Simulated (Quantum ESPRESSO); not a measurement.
A calculation with Quantum ESPRESSO 7.5 of ZrO (ASE script, Cartesian positions):

File run.py:

```python
import numpy as np
from ase.calculators.espresso import Espresso, EspressoProfile
from ase.io import read

atoms = read('ZrO.xyz')

input_data = {
    'control': {'calculation': 'scf', 'prefix': 'pwscf', 'outdir': './tmp', 'tprnfor': True, 'tstress': True, 'disk_io': 'nowf'},
    'system': {'ecutwfc': 55.0, 'ecutrho': 440.0, 'nbnd': 15, 'occupations': 'smearing', 'smearing': 'fd', 'degauss': 0.00367493},
    'electrons': {'conv_thr': 4e-10, 'electron_maxstep': 120, 'mixing_beta': 0.5},
}
pseudopotentials = {'O': 'O.pbe-n-kjpaw_psl.0.1.UPF', 'Zr': 'Zr_pbe_v1.uspp.F.UPF'}
profile = EspressoProfile(command='pw.x', pseudo_dir='pseudo')
dft = Espresso(profile=profile, input_data=input_data, pseudopotentials=pseudopotentials, kpts=(9, 9, 10), koffset=(0, 0, 0))
atoms.calc = dft

print(f'energy {atoms.get_potential_energy():.8f} eV')
print('forces (eV/A)')
print(np.round(atoms.get_forces(), 6))
print('stress (eV/A^3, Voigt)')
print(np.round(atoms.get_stress(), 8))
print(f'Fermi level {dft.get_fermi_level():.4f} eV')
```

File ZrO.xyz:

```xyz
2
Lattice="1.8266398600 -2.9188492700 0.0000000000 1.8266398600 2.9188492700 0.0000000000 0.0000000000 0.0000000000 2.6199383700" Properties=species:S:1:pos:R:3 pbc="T T T"
Zr     0.0000000000      0.0000000000      0.0000000000
O      1.8266398600      0.0000000000      0.0000000000
```

Potentials or basis: SSSP 1.3 efficiency PBE.

Run with:

```sh
$ OMP_NUM_THREADS=1 python run.py
```

The cell was built by a generator and needn't be a form met in nature.

Q: Write the same calculation in another form: native input, structure typed inline.

A: As run:

pw.in

```
&CONTROL
  calculation = 'scf'
  prefix = 'pwscf'
  outdir = './tmp'
  pseudo_dir = './pseudo'
  tprnfor = .true.
  tstress = .true.
  disk_io = 'nowf'
/
&SYSTEM
  ibrav = 0
  nat = 2
  ntyp = 2
  ecutwfc = 55
  ecutrho = 440
  nbnd = 15
  occupations = 'smearing'
  smearing = 'fd'
  degauss = 0.00367493
/
&ELECTRONS
  conv_thr = 4d-10
  electron_maxstep = 120
  mixing_beta = 0.5
/
ATOMIC_SPECIES
Zr    91.2240 Zr_pbe_v1.uspp.F.UPF
O     15.9990 O.pbe-n-kjpaw_psl.0.1.UPF
CELL_PARAMETERS angstrom
   1.8266398600   -2.9188492700    0.0000000000
   1.8266398600    2.9188492700    0.0000000000
   0.0000000000    0.0000000000    2.6199383700
ATOMIC_POSITIONS crystal
Zr     0.0000000000    0.0000000000    0.0000000000
O      0.5000000000    0.5000000000    0.0000000000
K_POINTS automatic
9 9 10 0 0 0
```

Potentials or basis: SSSP 1.3 efficiency PBE.

Command:

```bash
$ OMP_NUM_THREADS=1 pw.x -in pw.in > pw.out
```

Both were run:

|  | ASE script, Cartesian positions | native input, structure typed inline |
| --- | --- | --- |
| Pressure | 61.3 GPa | 61.3 GPa |
| Band gap on the k mesh | none (metal or under the smearing width) | none (metal or under the smearing width) |

Keys that steer only the numerical path or the files written may differ.

Caveat: the pressure on the cell as given is tens of GPa.

Timing: two timed runs behind this (PBE single point; inputs of 2 atoms) took 27 s of wall time each, on one thread of Intel Xeon Platinum 8488C (Sapphire Rapids). The hosts were shared, so the times are rough.
